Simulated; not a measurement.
# Na3Sr: a trial structure relaxed

Aim: relax Na3Sr from this start, A15 type (Pm-3n, No. 223), and see where it ends.

Method: DFT PBE, scalar-relativistic, plane waves, PAW.

**1. The structure to begin with**

Symmetry: Pm-3n, No. 223, cubic system. Conventional cell: a = 5.812 Å, b = 5.812 Å, c = 5.812 Å, α = 90.00°, β = 90.00°, γ = 90.00°. Na (site symmetry -4m2) has 2 Na at 2.91 Å and 4 Sr at 3.25 Å as nearest neighbours. Sr (site symmetry m-3) is surrounded by 12 Na at 3.25 Å.

Coordinates:

```cif
data_structure
_symmetry_space_group_name_H-M 'Pm-3n'
_symmetry_Int_Tables_number 223
_cell_length_a 5.8122
_cell_length_b 5.8122
_cell_length_c 5.8122
_cell_angle_alpha 90.000
_cell_angle_beta 90.000
_cell_angle_gamma 90.000
_cell_volume 196.35
loop_
_atom_site_label
_atom_site_type_symbol
_atom_site_symmetry_multiplicity
_atom_site_Wyckoff_symbol
_atom_site_fract_x
_atom_site_fract_y
_atom_site_fract_z
_atom_site_occupancy
Na1 Na 6 c 0.00000 0.50000 0.25000 1
Sr1 Sr 2 a 0.00000 0.00000 0.00000 1
```

**2. Probe: one point at the start**

File input.yaml:

```yaml
crystal:
  lattice:
    - [5.8122272324, 0.0, 0.0]
    - [0.0, 5.8122272324, 0.0]
    - [0.0, 0.0, 5.8122272324]
  atoms:
    - { symbol: Na, position: [0.0, 0.5, 0.25] }
    - { symbol: Na, position: [0.0, 0.5, 0.75] }
    - { symbol: Na, position: [0.25, 0.0, 0.5] }
    - { symbol: Na, position: [0.75, 0.0, 0.5] }
    - { symbol: Na, position: [0.5, 0.75, 0.0] }
    - { symbol: Na, position: [0.5, 0.25, 0.0] }
    - { symbol: Sr, position: [0.0, 0.0, 0.0] }
    - { symbol: Sr, position: [0.5, 0.5, 0.5] }
basis:
  ecutwfc: 420
kpoints:
  mp_grid: { grid: [4, 4, 4] }
hamiltonian:
  xc: pbe
scf:
  occupations: { method: gaussian, width: 0.1 }
  lower_state_search: "off"
output:
  forces: true
  stress: true
  eigenvalues: true
```

Command:

```console
> dft run input.yaml --threads 1 --pin off --max-ram 2560MiB --backend cpu --events-out ev --progress --plain --runs-dir out
```

Log, shortened:

```text
Warning: RAYON_NUM_THREADS=1 ignored (pool sized by the plan → 1); use --threads N
[...]
Pseudopotentials: kind: paw
Pseudopotential: Na, paw, valence charge 9, recommended cutoff 420 eV (normal), Na.paw
Pseudopotential: Sr, paw, valence charge 10, recommended cutoff 420 eV (normal), Sr.paw
Functional definition: PBE
[...]
Crystal: 8 atoms, lattice volume = 196.349 Å³
Basis set: ecut = 420 eV, 3887 PW (Γ), exchange–correlation on 80×80×80 points (8 copies of the dense FFT grid, shifted against one another)
Bands: 45, of which v1, the nominal top of the filled ones, is band 37 counted from 1 (36 counted from 0)
Symmetry: 48 space group operations
Space group: Pm-3n (ITA 223), of the structure as read, at distance tolerance 5.8e-5 Å
k-points: 10 of 64
[...]
SCF iter   1: F=—  HF=-16002.769032 eV  |F-HF|=—  |Δ(HF+E_count)|=         —  Δρ=1.58e-3  dr2=7.29e-3  ethr=1.77e-3  ⟨swp⟩=10.2  Hψ=2063  notcnv=0
[...]
SCF iter   7: F=-16002.764372 eV  HF=-16002.764372 eV  |F-HF|=3.01e-9  |Δ(HF+E_count)|=   5.94e-8  Δρ=1.82e-6  dr2=9.63e-9  ethr=1.35e-10  ⟨swp⟩=10.2  Hψ=2033  notcnv=0
[...]
SCF converged after 7 iterations
Free energy (F): -16002.764372 eV
[...]
E sigma→0 (E₀):  -16002.747158 eV
Entropy (-TS):   -0.034429 eV (-4.304 meV/atom)
Fermi energy:    6.414710 eV
[...]
--- Forces (eV/Å), atoms counted from 1 ---
  atom   1  Na    -0.00000000     0.00000000    -0.00000000
  atom   2  Na    -0.00000000     0.00000000     0.00000000
  atom   3  Na     0.00000000    -0.00000000    -0.00000000
  atom   4  Na    -0.00000000     0.00000000     0.00000000
  atom   5  Na     0.00000000     0.00000000     0.00000000
  atom   6  Na    -0.00000000     0.00000000     0.00000000
  atom   7  Sr    -0.00000000     0.00000000     0.00000000
  atom   8  Sr    -0.00000000     0.00000000    -0.00000000
[...]
--- Stress (GPa, compression-positive) ---
       11.820683       0.000000       0.000000
        0.000000      11.820683       0.000000
        0.000000       0.000000      11.820683
  P = ⅓ Tr σ = 11.8207 GPa (118.207 kbar)
--- Band table (eV; the first three rows and the last of 10) ---
[...]
```

Run time: 5.8 s. Hardware: 1 thread of Arm Neoverse V1, shared host; peak memory 0.39 GiB.

Read-out: pressure 11.8 GPa, largest force 0.00 eV/Å, gap on this mesh none (metal). With stress or forces this large, a rough relaxation on a coarse mesh goes ahead of the careful one.

**3. Rough relaxation on the coarse mesh**

input.yaml, as its differences from that of step 2:

```diff
@@ -27 +27,6 @@
   eigenvalues: true
+relax:
+  adjacent_minimum: "off"
+  f_tol: 0.04
+  max_steps: 70
+  cell: { stress_tol: 0.4 }
```

Command:

```console
> dft run input.yaml --threads 1 --pin off --max-ram 2560MiB --backend cpu --events-out ev --progress --plain --runs-dir out
```

Log:

```text
Warning: RAYON_NUM_THREADS=1 ignored (pool sized by the plan → 1); use --threads N
Engine: dft, aarch64-unknown-linux-gnu
Pseudopotentials: kind: paw
Pseudopotential: Na, paw, valence charge 9, recommended cutoff 420 eV (normal), Na.paw
Pseudopotential: Sr, paw, valence charge 10, recommended cutoff 420 eV (normal), Sr.paw
Functional definition: PBE
  parameter kappa = 0.804
  parameter beta = 0.06672455060314922
  exchange = pbe_x(kappa = kappa, mu = beta*pi^2/3)
  correlation = pbe_c(beta = beta)
Crystal: 8 atoms, lattice volume = 196.349 Å³
Basis set: ecut = 420 eV, 3887 PW (Γ), exchange–correlation on 80×80×80 points (8 copies of the dense FFT grid, shifted against one another)
Bands: 45, of which v1, the nominal top of the filled ones, is band 37 counted from 1 (36 counted from 0)
Symmetry: 48 space group operations
Space group: Pm-3n (ITA 223), of the structure as read, at distance tolerance 5.8e-5 Å
k-points: 10 of 64
Non-local potential: Na, projectors of the file, l = 0: 3, l = 1: 2, l = 2: 1
Non-local potential: Sr, projectors of the file, l = 0: 3, l = 1: 2, l = 2: 2
PAW form: soft (Blöchl's): semilocal exchange-correlation on the pseudo side does not see the compensation charge
PAW one-centre angular grid: Na, 110 points (default); XC on 64 Gauss nodes
PAW one-centre angular grid: Sr, 110 points (default); XC on 64 Gauss nodes
Initial density: superposition of atomic densities (neutral atoms: chi_scale 0, normalization atom), corrected by the library's trained network
Initial wavefunctions: pseudopotential atomic-orbital guess
Functional: x = pbe(κ = 0.804, μ = 0.2195149727645171), c = pbe(β = 0.06672455060314922)
SCF iter   1: F=—  HF=-16002.769032 eV  |F-HF|=—  |Δ(HF+E_count)|=         —  Δρ=1.58e-3  dr2=7.29e-3  ethr=1.77e-3  ⟨swp⟩=10.2  Hψ=2063  notcnv=0
preconditioner: auto → Kerker (q_TF=auto, 2.319 Å⁻¹)  [metal: Δε(μ)=0.029 eV  Ē_g=2.972 eV  σ=0.100 eV  W_gap=0.16  n_scr=32 (ndim 8)  ℏωp=8.4 eV  f_vac=0.000  D(μ)=6.87/eV (n_scr^D=56)]
SCF iter   2: F=—  HF=-16002.765909 eV  |F-HF|=—  |Δ(HF+E_count)|=   3.12e-3  Δρ=1.17e-3  dr2=4.55e-3  ethr=9.85e-6  ⟨swp⟩=2.3  Hψ=892  notcnv=0
SCF iter   3: F=—  HF=-16002.764756 eV  |F-HF|=—  |Δ(HF+E_count)|=   1.15e-3  Δρ=6.57e-4  dr2=8.88e-4  ethr=6.15e-6  ⟨swp⟩=3.1  Hψ=886  notcnv=0
SCF iter   4: F=—  HF=-16002.764516 eV  |F-HF|=—  |Δ(HF+E_count)|=   2.40e-4  Δρ=3.41e-4  dr2=1.17e-4  ethr=1.20e-6  ⟨swp⟩=3.1  Hψ=912  notcnv=0
SCF iter   5: F=—  HF=-16002.764463 eV  |F-HF|=—  |Δ(HF+E_count)|=   5.35e-5  Δρ=5.79e-5  dr2=7.75e-6  ethr=1.58e-7  ⟨swp⟩=2.0  Hψ=808  notcnv=0
SCF iter   6: F=—  HF=-16002.764372 eV  |F-HF|=—  |Δ(HF+E_count)|=   9.01e-5  Δρ=1.11e-5  dr2=2.90e-7  ethr=1.05e-8  ⟨swp⟩=2.1  Hψ=741  notcnv=0
SCF iter   7: F=-16002.764372 eV  HF=-16002.764372 eV  |F-HF|=3.03e-9  |Δ(HF+E_count)|=   5.95e-8  Δρ=1.82e-6  dr2=9.64e-9  ethr=1.35e-10  ⟨swp⟩=10.3  Hψ=2025  notcnv=0
SCF 1 converged in 7 iterations: F = -16002.764372 eV  dr2 = 9.64e-9
relax step   1: F+E_penalty+E_count = -16002.76437246 eV  Δ(F+E_penalty+E_count) = +0.000e0 eV  max|allowed force component| = 2.458e-18 eV/Å  Δτ_max = 0.0000 Å  P = +11.821 GPa  Ω = 196.349 Å³  (7 SCF iters, dr2 threshold 1.00e-7 eV, accepted)
Crystal: 8 atoms, lattice volume = 226.487 Å³
Basis set: ecut = 420 eV, 4385 PW (Γ), exchange–correlation on 80×80×80 points (8 copies of the dense FFT grid, shifted against one another)
Initial density: handed on by an earlier stage of this run
Initial wavefunctions: those handed on with the density
iter 1 solved again at ethr=3.51e-5 eV; its pass at ethr=3.10e-3 eV (dr2=2.60e-2 eV) is discarded
SCF iter   1: F=—  HF=-16004.478701 eV  |F-HF|=—  |Δ(HF+E_count)|=         —  Δρ=2.73e-3  dr2=2.68e-2  ethr=3.51e-5  ⟨swp⟩=2.9  Hψ=2386  notcnv=0
preconditioner: auto → Kerker (q_TF=auto, 2.264 Å⁻¹)  [metal: Δε(μ)=0.078 eV  Ē_g=2.831 eV  σ=0.100 eV  W_gap=0.39  n_scr=32 (ndim 8)  ℏωp=7.8 eV  f_vac=0.000  D(μ)=8.16/eV (n_scr^D=80)]
SCF iter   2: F=—  HF=-16004.473029 eV  |F-HF|=—  |Δ(HF+E_count)|=   5.67e-3  Δρ=1.80e-3  dr2=1.29e-2  ethr=3.51e-5  ⟨swp⟩=1.0  Hψ=450  notcnv=0
SCF iter   3: F=—  HF=-16004.469048 eV  |F-HF|=—  |Δ(HF+E_count)|=   3.98e-3  Δρ=5.50e-4  dr2=1.11e-3  ethr=1.74e-5  ⟨swp⟩=2.0  Hψ=498  notcnv=0
SCF iter   4: F=—  HF=-16004.468626 eV  |F-HF|=—  |Δ(HF+E_count)|=   4.22e-4  Δρ=1.57e-4  dr2=7.11e-5  ethr=1.50e-6  ⟨swp⟩=2.0  Hψ=767  notcnv=0
SCF iter   5: F=—  HF=-16004.469504 eV  |F-HF|=—  |Δ(HF+E_count)|=   8.78e-4  Δρ=2.68e-5  dr2=9.68e-7  ethr=9.60e-8  ⟨swp⟩=2.0  Hψ=565  notcnv=0
SCF iter   6: F=-16004.469505 eV  HF=-16004.469505 eV  |F-HF|=9.82e-9  |Δ(HF+E_count)|=   1.02e-6  Δρ=6.19e-6  dr2=7.43e-8  ethr=1.08e-9  ⟨swp⟩=7.8  Hψ=1897  notcnv=0
SCF 2 converged in 6 iterations: F = -16004.469505 eV  dr2 = 7.43e-8
relax step   2: F+E_penalty+E_count = -16004.46950476 eV  Δ(F+E_penalty+E_count) = -1.705e0 eV  max|allowed force component| = 7.806e-18 eV/Å  Δτ_max = 0.0000 Å  P = +6.770 GPa  Ω = 226.487 Å³  energy of the carried Pulay correction = -8.189e-4 eV  (6 SCF iters, dr2 threshold 8.00e-7 eV, accepted)
Crystal: 8 atoms, lattice volume = 259.562 Å³
Basis set: ecut = 420 eV, 5041 PW (Γ), exchange–correlation on 80×80×80 points (8 copies of the dense FFT grid, shifted against one another)
iter 1 solved again at ethr=1.94e-5 eV; its pass at ethr=3.10e-3 eV (dr2=1.43e-2 eV) is discarded
SCF iter   1: F=—  HF=-16005.498207 eV  |F-HF|=—  |Δ(HF+E_count)|=         —  Δρ=1.93e-3  dr2=1.47e-2  ethr=1.94e-5  ⟨swp⟩=2.3  Hψ=2226  notcnv=0
preconditioner: auto → Kerker (q_TF=auto, 2.213 Å⁻¹)  [metal: Δε(μ)=0.016 eV  Ē_g=2.660 eV  σ=0.100 eV  W_gap=0.09  n_scr=56 (ndim 8)  ℏωp=7.3 eV  f_vac=0.000  D(μ)=10.54/eV (n_scr^D=80)]
SCF iter   2: F=—  HF=-16005.495705 eV  |F-HF|=—  |Δ(HF+E_count)|=   2.50e-3  Δρ=1.29e-3  dr2=7.38e-3  ethr=1.94e-5  ⟨swp⟩=1.0  Hψ=450  notcnv=0
SCF iter   3: F=—  HF=-16005.493726 eV  |F-HF|=—  |Δ(HF+E_count)|=   1.98e-3  Δρ=2.76e-4  dr2=3.42e-4  ethr=9.97e-6  ⟨swp⟩=2.0  Hψ=505  notcnv=0
SCF iter   4: F=—  HF=-16005.495009 eV  |F-HF|=—  |Δ(HF+E_count)|=   1.28e-3  Δρ=1.05e-4  dr2=2.39e-5  ethr=4.62e-7  ⟨swp⟩=2.1  Hψ=749  notcnv=0
SCF iter   5: F=—  HF=-16005.495009 eV  |F-HF|=—  |Δ(HF+E_count)|=   1.91e-7  Δρ=1.92e-5  dr2=1.35e-6  ethr=3.24e-8  ⟨swp⟩=3.0  Hψ=912  notcnv=0
SCF iter   6: F=-16005.495009 eV  HF=-16005.495009 eV  |F-HF|=5.28e-8  |Δ(HF+E_count)|=   5.12e-7  Δρ=5.05e-6  dr2=1.46e-7  ethr=1.08e-9  ⟨swp⟩=7.2  Hψ=1622  notcnv=0
SCF 3 converged in 6 iterations: F = -16005.495009 eV  dr2 = 1.46e-7
relax step   3: F+E_penalty+E_count = -16005.49500934 eV  Δ(F+E_penalty+E_count) = -1.026e0 eV  max|allowed force component| = 6.153e-18 eV/Å  Δτ_max = 0.0000 Å  P = +3.420 GPa  Ω = 259.562 Å³  energy of the carried Pulay correction = -1.594e-3 eV  (6 SCF iters, dr2 threshold 8.00e-7 eV, accepted)
[... 11 lines left out ...]
relax step   4: F+E_penalty+E_count = -16005.96650551 eV  Δ(F+E_penalty+E_count) = -4.715e-1 eV  max|allowed force component| = 3.614e-18 eV/Å  Δτ_max = 0.0000 Å  P = +0.884 GPa  Ω = 295.710 Å³  energy of the carried Pulay correction = -2.325e-3 eV  (6 SCF iters, dr2 threshold 8.00e-7 eV, accepted)
[... 11 lines left out ...]
relax step   5: F+E_penalty+E_count = -16006.00596689 eV  Δ(F+E_penalty+E_count) = -3.946e-2 eV  max|allowed force component| = 2.363e-18 eV/Å  Δτ_max = 0.0000 Å  P = -0.034 GPa  Ω = 310.774 Å³  energy of the carried Pulay correction = -2.599e-3 eV  (6 SCF iters, dr2 threshold 8.00e-7 eV, accepted)
[... 12 lines left out ...]
relax step   6: F+E_penalty+E_count = -16006.18525366 eV  Δ(F+E_penalty+E_count) = -1.793e-1 eV  max|allowed force component| = 2.259e-18 eV/Å  Δτ_max = 0.0000 Å  P = +0.944 GPa  Ω = 310.774 Å³  stress off target by 9.44e-1 GPa  SCF on the basis re-selected at this cell (its energy is not comparable with the rows above)  (7 SCF iters)
[... 12 lines left out ...]
relax step   7: F+E_penalty+E_count = -16006.25436866 eV  Δ(F+E_penalty+E_count) = -6.911e-2 eV  max|allowed force component| = 1.378e-18 eV/Å  Δτ_max = 0.0000 Å  P = +0.418 GPa  Ω = 327.327 Å³  energy of the carried Pulay correction = -3.400e-4 eV  (6 SCF iters, dr2 threshold 8.00e-7 eV, accepted)
[... 11 lines left out ...]
relax step   8: F+E_penalty+E_count = -16006.27392612 eV  Δ(F+E_penalty+E_count) = -1.956e-2 eV  max|allowed force component| = 4.879e-19 eV/Å  Δτ_max = 0.0000 Å  P = +0.035 GPa  Ω = 341.806 Å³  energy of the carried Pulay correction = -7.506e-4 eV  (6 SCF iters, dr2 threshold 4.37e-7 eV, accepted)
iter 1 solved again at ethr=3.27e-7 eV; its pass at ethr=3.10e-3 eV (dr2=2.42e-4 eV) is discarded
SCF iter   1: F=—  HF=-16006.265529 eV  |F-HF|=—  |Δ(HF+E_count)|=         —  Δρ=4.36e-4  dr2=1.62e-5  ethr=3.27e-7  ⟨swp⟩=4.6  Hψ=3464  notcnv=0
preconditioner: auto → Kerker (q_TF=auto, 2.114 Å⁻¹)  [metal: Δε(μ)=0.034 eV  Ē_g=2.340 eV  σ=0.100 eV  W_gap=0.19  n_scr=56 (ndim 8)  ℏωp=6.4 eV  f_vac=0.000  D(μ)=11.37/eV (n_scr^D=80)]
SCF iter   2: F=—  HF=-16006.272236 eV  |F-HF|=—  |Δ(HF+E_count)|=   6.71e-3  Δρ=2.20e-4  dr2=3.69e-6  ethr=2.19e-8  ⟨swp⟩=2.0  Hψ=831  notcnv=0
SCF iter   3: F=—  HF=-16006.274246 eV  |F-HF|=—  |Δ(HF+E_count)|=   2.01e-3  Δρ=1.63e-5  dr2=1.86e-7  ethr=4.99e-9  ⟨swp⟩=2.7  Hψ=844  notcnv=0
SCF iter   4: F=—  HF=-16006.274255 eV  |F-HF|=—  |Δ(HF+E_count)|=   8.46e-6  Δρ=5.26e-6  dr2=1.18e-7  ethr=2.51e-10  ⟨swp⟩=2.2  Hψ=753  notcnv=0
SCF iter   5: F=—  HF=-16006.274256 eV  |F-HF|=—  |Δ(HF+E_count)|=   6.38e-7  Δρ=1.24e-6  dr2=8.92e-9  ethr=1.59e-10  ⟨swp⟩=3.0  Hψ=774  notcnv=0
SCF iter   6: F=-16006.274256 eV  HF=-16006.274256 eV  |F-HF|=2.69e-10  |Δ(HF+E_count)|=   4.23e-9  Δρ=2.08e-7  dr2=8.67e-11  ethr=6.92e-12  ⟨swp⟩=7.4  Hψ=1651  notcnv=0
SCF 9 converged in 6 iterations: F = -16006.274256 eV  dr2 = 8.67e-11
relax step   9: F+E_penalty+E_count = -16006.27425557 eV  Δ(F+E_penalty+E_count) = -3.295e-4 eV  max|allowed force component| = 3.840e-19 eV/Å  Δτ_max = 0.0000 Å  P = +0.034 GPa  Ω = 341.806 Å³  stress off target by 3.39e-2 GPa  SCF on the basis re-selected at this cell (its energy is not comparable with the rows above)  (6 SCF iters)
basis re-selected at this cell: Δ(F+E_penalty+E_count) = -3.295e-4 eV, ΔP = -0.001 GPa vs the last step (what re-selecting the basis moved, of the pressure what is left beyond the Pulay correction that the steps carried, after the strain that the cell walked since its last selection, with what the two solves' SCF thresholds leave and, on support functions, any second-order correction that the steps lacked; it is no measure of the basis error at this ecutwfc). This SCF's stress stands 3.39e-2 GPa from its target on what of the cell is left free (relax.cell.stress_tol is 4.00e-1 GPa) and its largest allowed force component is 3.84e-19 eV/Å (relax.f_tol is 4.00e-2 eV/Å): within both
SCF converged after 6 iterations
Free energy (F): -16006.274256 eV
Harris-Foulkes:  -16006.274256 eV  (|F-HF|=2.69e-10)
Internal energy: -16006.217379 eV  (E = F + TS)
E sigma→0 (E₀):  -16006.245817 eV
Entropy (-TS):   -0.056877 eV (-7.110 meV/atom)
Fermi energy:    2.707479 eV
--- Per-component energies (eV) ---
  E_band       = -1714.511288
  E_kinetic    = 1202.802644
  E_local      = -10316.990522  (includes V_loc(G=0)·N_el)
  E_nonlocal   = 1096.532468
  E_hartree    = 3618.628470
  E_xc         = -571.883377
  E_vxc        = -613.226680  (∫ρ·V_xc dr)
  E_paw        = -6968.389968  (= ΣΔE_a)
  E_vpaw       = -320.886474  (= ΣTr[D̂ρ^β])
  E_aug_tail   = -0.000215  (compensation charges beyond the density's cutoff)
  E_ewald      = -4066.916879
  E_smearing   = -0.056877  (= −TS)
  E_closure    = -0.000000  (closes the sum)
  Σ components = -16006.274256   (vs F -16006.274256, Δ=0.00e0)
--- Forces (eV/Å), atoms counted from 1 ---
  atom   1  Na     0.00000000    -0.00000000    -0.00000000
  atom   2  Na    -0.00000000     0.00000000     0.00000000
  atom   3  Na     0.00000000     0.00000000    -0.00000000
  atom   4  Na    -0.00000000    -0.00000000     0.00000000
  atom   5  Na    -0.00000000     0.00000000    -0.00000000
  atom   6  Na     0.00000000    -0.00000000     0.00000000
  atom   7  Sr    -0.00000000    -0.00000000    -0.00000000
  atom   8  Sr    -0.00000000     0.00000000    -0.00000000
  max |Σ_I F_I| component: 1.45e-19 eV/Å
--- Stress (GPa, compression-positive) ---
        0.033947      -0.000000       0.000000
       -0.000000       0.033947      -0.000000
        0.000000      -0.000000       0.033947
  P = ⅓ Tr σ = 0.0339 GPa (0.339 kbar)
--- Band table (eV; the first three rows and the last of 10) ---
  k-point 0: bands = ["-50.1151", "-50.1149", "-50.1149", "-50.1134", "-50.1134", "-50.1134", "-34.4348", "-34.4348", "-22.0583", "-22.0583", "-22.0560", "-22.0401", "-22.0401", "-22.0401", "-22.0347", "-22.0347", "-22.0347", "-22.0342", "-22.0342", "-22.0342", "-22.0326", "-22.0326", "-22.0326", "-22.0208", "-22.0208", "-22.0208", "-16.4032", "-16.4032", "-16.4032", "-16.4014", "-16.4014", "-16.4014", "-0.6470", "2.1001", "2.1001", "2.5321", "2.6269", "2.6269", "2.6269", "3.7289", "3.7289", "3.7289", "4.0608", "4.0608", "5.0084"]
  k-point 1: bands = ["-50.1150", "-50.1149", "-50.1147", "-50.1136", "-50.1134", "-50.1134", "-34.4348", "-34.4348", "-22.0581", "-22.0572", "-22.0520", "-22.0399", "-22.0399", "-22.0392", "-22.0354", "-22.0353", "-22.0353", "-22.0340", "-22.0335", "-22.0335", "-22.0329", "-22.0329", "-22.0329", "-22.0262", "-22.0208", "-22.0208", "-16.4031", "-16.4029", "-16.4029", "-16.4019", "-16.4017", "-16.4017", "-0.4340", "1.1676", "2.2739", "2.5799", "2.7197", "2.7197", "3.4462", "3.4462", "3.5183", "3.8634", "3.8648", "4.2011", "4.5739"]
  k-point 2: bands = ["-50.1150", "-50.1150", "-50.1142", "-50.1142", "-50.1134", "-50.1134", "-34.4348", "-34.4348", "-22.0577", "-22.0577", "-22.0397", "-22.0397", "-22.0392", "-22.0392", "-22.0371", "-22.0371", "-22.0355", "-22.0355", "-22.0335", "-22.0335", "-22.0334", "-22.0334", "-22.0328", "-22.0328", "-22.0208", "-22.0208", "-16.4027", "-16.4027", "-16.4023", "-16.4023", "-16.4022", "-16.4022", "0.1886", "0.1886", "2.7724", "2.7724", "2.9509", "2.9509", "3.0672", "3.0672", "3.3614", "3.3614", "4.2393", "4.2393", "4.4658"]
  k-point 9: bands = ["-50.1142", "-50.1142", "-50.1142", "-50.1142", "-50.1142", "-50.1142", "-34.4348", "-34.4348", "-22.0398", "-22.0398", "-22.0398", "-22.0398", "-22.0398", "-22.0398", "-22.0385", "-22.0385", "-22.0348", "-22.0348", "-22.0348", "-22.0348", "-22.0348", "-22.0348", "-22.0338", "-22.0338", "-22.0338", "-22.0338", "-16.4026", "-16.4026", "-16.4026", "-16.4026", "-16.4026", "-16.4026", "1.6589", "1.6589", "1.7478", "1.7478", "1.7478", "1.7478", "1.7478", "1.7478", "4.5255", "4.5255", "4.5255", "4.5255", "5.1440"]
--- Relaxed structure (7 steps of the walk, 7 accepted, 2 SCFs on fresh bases) ---
  F+E_penalty+E_count = -16006.27425557 eV   max|allowed force component| = 3.840e-19 eV/Å   (the final SCF, on the basis selected at the relaxed cell)
  cell:  # Å, volume = 341.8059 Å³
    - [6.991867302844654, 2.1425970631308e-33, -8.474091755303836e-33]
    - [8.82717891177486e-35, 6.991867302844654, 3.851859888774472e-34]
    - [-8.474091755303838e-33, 7.703719777548943e-34, 6.991867302844654]
  atoms:
    - { symbol: Na, position: [1.2734698420628027e-36, 0.5, 0.25] }
    - { symbol: Na, position: [-8.822604459013223e-36, 0.5, 0.75] }
    - { symbol: Na, position: [0.25, -2.949474804663345e-35, 0.5] }
    - { symbol: Na, position: [0.75, 1.239742104530583e-34, 0.5] }
    - { symbol: Na, position: [0.5, 0.75, -2.2724256980547246e-35] }
    - { symbol: Na, position: [0.5, 0.25, -2.2551674513862235e-35] }
    - { symbol: Sr, position: [-7.996433314784641e-35, -4.5609635873351155e-35, -2.3565596505636876e-35] }
    - { symbol: Sr, position: [0.5, 0.5, 0.5] }
```

Run time: 67 s. Hardware: 1 thread of Arm Neoverse V1, shared host; peak memory 0.51 GiB.

Relaxation path:

```csv
step,energy from step 1 (eV/cell),largest force component (eV/Å),pressure (GPa),volume (Å³)
1,0.0000,0.0000,11.82,196.35
2,-1.7051,0.0000,6.77,226.49
3,-2.7306,0.0000,3.42,259.56
4,-3.2021,0.0000,0.88,295.71
5,-3.2416,0.0000,-0.03,310.77
6,-3.4209,0.0000,0.94,310.77
7,-3.4900,0.0000,0.42,327.33
8,-3.5096,0.0000,0.03,341.81
9,-3.5099,0.0000,0.03,341.81
```

Step 1 is the start. Steps 6, 9 each repeat the geometry before them on a plane-wave basis chosen anew, so the energy can jump there without any move.

|  | before | after | change |
| --- | --- | --- | --- |
| a (Å) | 5.812 | 6.992 | +20.3 % |
| b (Å) | 5.812 | 6.992 | +20.3 % |
| c (Å) | 5.812 | 6.992 | +20.3 % |
| volume (Å³/atom) | 24.54 | 42.73 | +74.1 % |
| shortest distance (Å) | 2.906 | 3.496 | +20.3 % |
| space group (0.01 Å) | Pm-3n | Pm-3n | same |

Forces and stress were held to the start's 48 operations: a distortion of lower symmetry was not tested.

[end of part 1 of 2]
